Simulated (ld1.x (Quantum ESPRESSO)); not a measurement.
# A PAW potential for Co, from input to tests

Aim: build the potential from the settings below, then test how well it stands in for the atom: other configurations, scattering, ghost states and the plane-wave cutoff that it needs.

Program: ld1.x (Quantum ESPRESSO) 7.5. Reference atom: PBE, scalar-relativistic, spherical and spin-unpolarised. All values are calculated.

### 1 Starting point

The settings as typed:

| Quantity | Value |
| --- | --- |
| element | cobalt (Co, Z = 27) |
| type | PAW |
| frozen core | [Ne] |
| valence charge | 17 |
| reference configuration | 3s2 3p6 3d7 4s2 4p0 |
| partial waves | 3s (bound): rcut 1.05, rcutus 1.10 bohr; 4s (bound): rcut 1.05, rcutus 1.10 bohr; 3p (bound): rcut 1.15, rcutus 1.25 bohr; 4p (bound, empty): rcut 1.15, rcutus 1.25 bohr; 3d (bound): rcut 1.30, rcutus 1.55 bohr; 3d channel at 2.1 Ry: rcut 1.30, rcutus 1.55 bohr |
| local potential | all-electron potential smoothed inside 0.90 bohr (lloc = -1) |
| core correction | Bessel-smoothed model core inside 0.55 bohr |
| augmentation charge | PSQ, inside the norm-conserving radii |

An earlier all-electron run gives the scale for the radii.

All-electron outer shells of the reference configuration (PBE, scalar-relativistic, ld1.x):

```tsv
shell	level (eV)	outermost node (bohr)	outermost maximum (bohr)
2s	-899.00	0.08	0.21
2p	-769.94	–	0.17
3s	-102.40	0.31	0.66
3p	-65.64	0.28	0.68
3d	-8.20	–	0.66
4s	-5.47	0.96	2.32
4p	-1.28	1.05	3.25
```

### 2 The generation run

Co.in

```
 &input
   title='Co', zed=27., rel=1, dft='PBE', iswitch=3,
   config='[Ar] 3d7 4s2 4p0',
   nld=3, rlderiv=1.70, eminld=-10.0, emaxld=5.0, deld=0.04
 /
 &inputp
   pseudotype=3, lpaw=.true., tm=.true., lloc=-1, rcloc=0.90,
   nlcc=.true., new_core_ps=.true., rcore=0.55,
   which_augfun='PSQ', rmatch_augfun_nc=.true.,
   file_pseudopw='Co.UPF', file_wfcaegen='ae.wfc', file_wfcncgen='nc.wfc', file_beta='beta', file_chi='chi', file_wfcusgen='us.wfc'
 /
6
3S  1  0   2.00   0.00  1.05  1.10  0.0
4S  2  0   2.00   0.00  1.05  1.10  0.0
3P  2  1   6.00   0.00  1.15  1.25  0.0
4P  3  1   0.00   0.00  1.15  1.25  0.0
3D  3  2   7.00   0.00  1.30  1.55  0.0
3D  3  2   0.00   2.10  1.30  1.55  0.0
 &test
   configts(1)='3s2 3p6 3d7 4s2 4p0'
 /
```

Started as:

```
$ ld1.x < Co.in > Co.out
```

The output, Co.out (without the banner and most projector matrices):

```text
     Program LD1 v.7.5
     --------------------------- All-electron run ----------------------------

     Co
     scalar relativistic calculation

     atomic number is 27.00
     dft =PBE   lsd =0 sic =0 latt =0  beta=0.20 tr2=1.0E-14
     Exchange-correlation= PBE
                           (   1   4   3   4   0   0   0)
     mesh =1193 r(mesh) =  99.89935 a.u. xmin = -7.00 dx = 0.01250
     1 Ry =  13.60569312 eV, c = 137.03599908

     n l     nl                  e(Ry)          e(Ha)          e(eV)
     1 0     1S 1( 2.00)      -558.0826      -279.0413     -7593.1006
     2 0     2S 1( 2.00)       -66.0755       -33.0378      -899.0036
     2 1     2P 1( 6.00)       -56.5897       -28.2948      -769.9416
     3 0     3S 1( 2.00)        -7.5266        -3.7633      -102.4044
     3 1     3P 1( 6.00)        -4.8242        -2.4121       -65.6364
     3 2     3D 1( 7.00)        -0.6030        -0.3015        -8.2040
     4 0     4S 1( 2.00)        -0.4020        -0.2010        -5.4697
     4 1     4P 1( 0.00)        -0.0938        -0.0469        -1.2766

     final scf error:  8.6E-15 reached in  32 iterations

     Etot =   -2786.294851 Ry,   -1393.147426 Ha,  -37909.472698 eV

     Ekin =    2822.267919 Ry,    1411.133959 Ha,   38398.911213 eV
     Encl =   -6674.713191 Ry,   -3337.356595 Ha,  -90814.099355 eV
     Eh   =    1184.776043 Ry,     592.388022 Ha,   16119.699266 eV
     Exc  =    -118.625623 Ry,     -59.312811 Ha,   -1613.983821 eV

     normalization and overlap integrals

     s(1S/1S) =  1.000000  <r> =   0.0562  <r2> =    0.0042  r(max) =   0.0366
     s(2S/2S) =  1.000000  <r> =   0.2555  <r2> =    0.0770  r(max) =   0.2131
     s(2P/2P) =  1.000000  <r> =   0.2250  <r2> =    0.0622  r(max) =   0.1723
     s(3S/3S) =  1.000000  <r> =   0.7736  <r2> =    0.6913  r(max) =   0.6648
     s(3P/3P) =  1.000000  <r> =   0.8160  <r2> =    0.7864  r(max) =   0.6816
     s(3D/3D) =  1.000000  <r> =   1.0711  <r2> =    1.5569  r(max) =   0.6648
     s(4S/4S) =  1.000000  <r> =   2.8937  <r2> =    9.7888  r(max) =   2.3202
     s(4P/4P) =  1.000000  <r> =   4.4224  <r2> =   23.7598  r(max) =   3.2517

     ------------------------ End of All-electron run ------------------------

     --------------------- Generating PAW atomic setup --------------------

      Generating local potential from pseudized AE potential:
      Matching radius rcloc =   0.9000

      Local pseudo, rcloc= 0.909 Estimated cut-off energy=    30.01 Ry

      Computing core charge for nlcc:

       r > 0.55 : true rho core
      Core charge pseudized with two Bessel functions
      Integrated core pseudo-charge :   2.75
      Wfc-us  3S rcutus= 1.110  Estimated cut-off energy=    42.40 Ry
      Wfc-us  4S rcutus= 1.110  Estimated cut-off energy=    81.20 Ry
      Wfc-us  3P rcutus= 1.258  Estimated cut-off energy=    52.71 Ry
      Wfc-us  4P rcutus= 1.258  Estimated cut-off energy=    96.13 Ry
      Wfc-us  3D rcutus= 1.536  Estimated cut-off energy=    49.34 Ry
      Wfc-us  3D rcutus= 1.536  Estimated cut-off energy=    90.03 Ry

     Required augmentation: PSQ   radius:    1.550000

     Q pseudized with Bessel functions
     Expected ecutrho=     333.3554 due to l1=  0   l2=  2

     Estimated PAW energy = -376.116502 Ryd

     The PAW screened D coefficients
    16.29974     4.73268     0.00000     0.00000     0.00000     0.00000
     4.73268     1.34227     0.00000     0.00000     0.00000     0.00000
     0.00000     0.00000    -0.02154     0.54254     0.00000     0.00000
     0.00000     0.00000     0.54254     0.11143     0.00000     0.00000
     0.00000     0.00000     0.00000     0.00000    -1.09906    -0.31684
     0.00000     0.00000     0.00000     0.00000    -0.31684    -3.07771

     The PAW descreened D coefficients (US)
     3.20133     0.32217     0.00000     0.00000     0.00000     0.00000
     0.32217    -0.02112     0.00000     0.00000     0.00000     0.00000
     0.00000     0.00000     5.27193     0.13956     0.00000     0.00000
     0.00000     0.00000     0.13956    -0.36432     0.00000     0.00000
     0.00000     0.00000     0.00000     0.00000     8.45981     5.10813
     0.00000     0.00000     0.00000     0.00000     5.10813   -10.26613

     ------------------- End of pseudopotential generation -------------------

     [... the all-electron block is printed once more ...]


     Computing logarithmic derivative in   1.70819
     Computing logarithmic derivative in   1.70819
     Computing the partial wave expansion
     R is outside the sphere for l=    0 j= 0.00
     R is outside the sphere for l=    0 j= 0.00
     R is outside the sphere for l=    1 j= 0.00
     R is outside the sphere for l=    1 j= 0.00
     R is outside the sphere for l=    2 j= 0.00
     R is outside the sphere for l=    2 j= 0.00

     ---------------------- Testing the pseudopotential ----------------------

     Co
     scalar relativistic calculation

     atomic number is 27.00   valence charge is 17.00
     dft = SLA  PW   PBX  PBC   lsd =0 sic =0 latt =0  beta=0.20 tr2=1.0E-14
     mesh =1193 r(mesh) =  99.89935 xmin = -7.00 dx = 0.01250

     n l     nl             e AE (Ry)        e PS (Ry)    De AE-PS (Ry)
     1 0     3S   1( 2.00)       -7.52658       -7.52655       -0.00004
     2 1     3P   1( 6.00)       -4.82419       -4.82416       -0.00003
     3 2     3D   1( 7.00)       -0.60298       -0.60296       -0.00002
     2 0     4S   1( 2.00)       -0.40202       -0.40200       -0.00001
     3 1     4P   1( 0.00)       -0.09383       -0.09383       -0.00000

     eps = 8.1E-15  iter =  7

     Etot =   -2786.294851 Ry,   -1393.147426 Ha,  -37909.472698 eV
     Etotps =  -376.116481 Ry,    -188.058241 Ha,   -5117.325425 eV

     Ekin =     327.564878 Ry,     163.782439 Ha,    4456.747202 eV
     Encl =    -836.227650 Ry,    -418.113825 Ha,  -11377.456794 eV
     Ehrt =     251.172074 Ry,     125.586037 Ha,    3417.370158 eV
     Ecxc =    -118.625782 Ry,     -59.312891 Ha,   -1613.985991 eV
     (Ecc =      -8.857076 Ry,      -4.428538 Ha,    -120.506660 eV)

     ---------------------- End of pseudopotential test ----------------------
```

Run time: 1.9 s. Hardware: 1 thread of Neoverse-V1, shared host. (Generation and the later configuration tests together.)

All-electron and pseudo partial waves u(r) = r·R(r), from the program's wave files:

| r (bohr) | 3s AE | 3s PS | 3d AE | 3d PS |
| --- | --- | --- | --- | --- |
| 0.078 | -0.0579 | 0.3295 | 0.0458 | 0.0012 |
| 0.155 | -0.6526 | 0.6359 | 0.2026 | 0.0095 |
| 0.232 | -0.5180 | 0.9063 | 0.4053 | 0.0308 |
| 0.310 | -0.0220 | 1.1298 | 0.5975 | 0.0695 |
| 0.388 | 0.4997 | 1.2932 | 0.7495 | 0.1270 |
| 0.465 | 0.8955 | 1.3917 | 0.8547 | 0.2008 |
| 0.542 | 1.1410 | 1.4293 | 0.9187 | 0.2874 |
| 0.620 | 1.2541 | 1.4116 | 0.9484 | 0.3820 |
| 0.698 | 1.2655 | 1.3479 | 0.9514 | 0.4762 |
| 0.775 | 1.2107 | 1.2521 | 0.9356 | 0.5613 |
| 0.852 | 1.1175 | 1.1363 | 0.9074 | 0.6321 |
| 0.930 | 1.0037 | 1.0105 | 0.8709 | 0.6845 |
| 1.008 | 0.8843 | 0.8857 | 0.8298 | 0.7150 |
| 1.085 | 0.7692 | 0.7692 | 0.7871 | 0.7239 |
| 1.162 | 0.6618 | 0.6618 | 0.7438 | 0.7142 |
| 1.240 | 0.5632 | 0.5632 | 0.7004 | 0.6898 |
| 1.318 | 0.4758 | 0.4758 | 0.6582 | 0.6559 |
| 1.395 | 0.4007 | 0.4007 | 0.6183 | 0.6182 |
| 1.472 | 0.3358 | 0.3358 | 0.5802 | 0.5802 |
| 1.550 | 0.2797 | 0.2797 | 0.5436 | 0.5436 |
| 1.628 | 0.2322 | 0.2322 | 0.5092 | 0.5092 |
| 1.705 | 0.1927 | 0.1927 | 0.4772 | 0.4772 |
| 1.782 | 0.1595 | 0.1595 | 0.4472 | 0.4472 |
| 1.860 | 0.1315 | 0.1315 | 0.4188 | 0.4188 |
| 1.938 | 0.1082 | 0.1082 | 0.3922 | 0.3922 |
| 2.015 | 0.0891 | 0.0891 | 0.3676 | 0.3676 |

(Continued in part 2 of 2.)
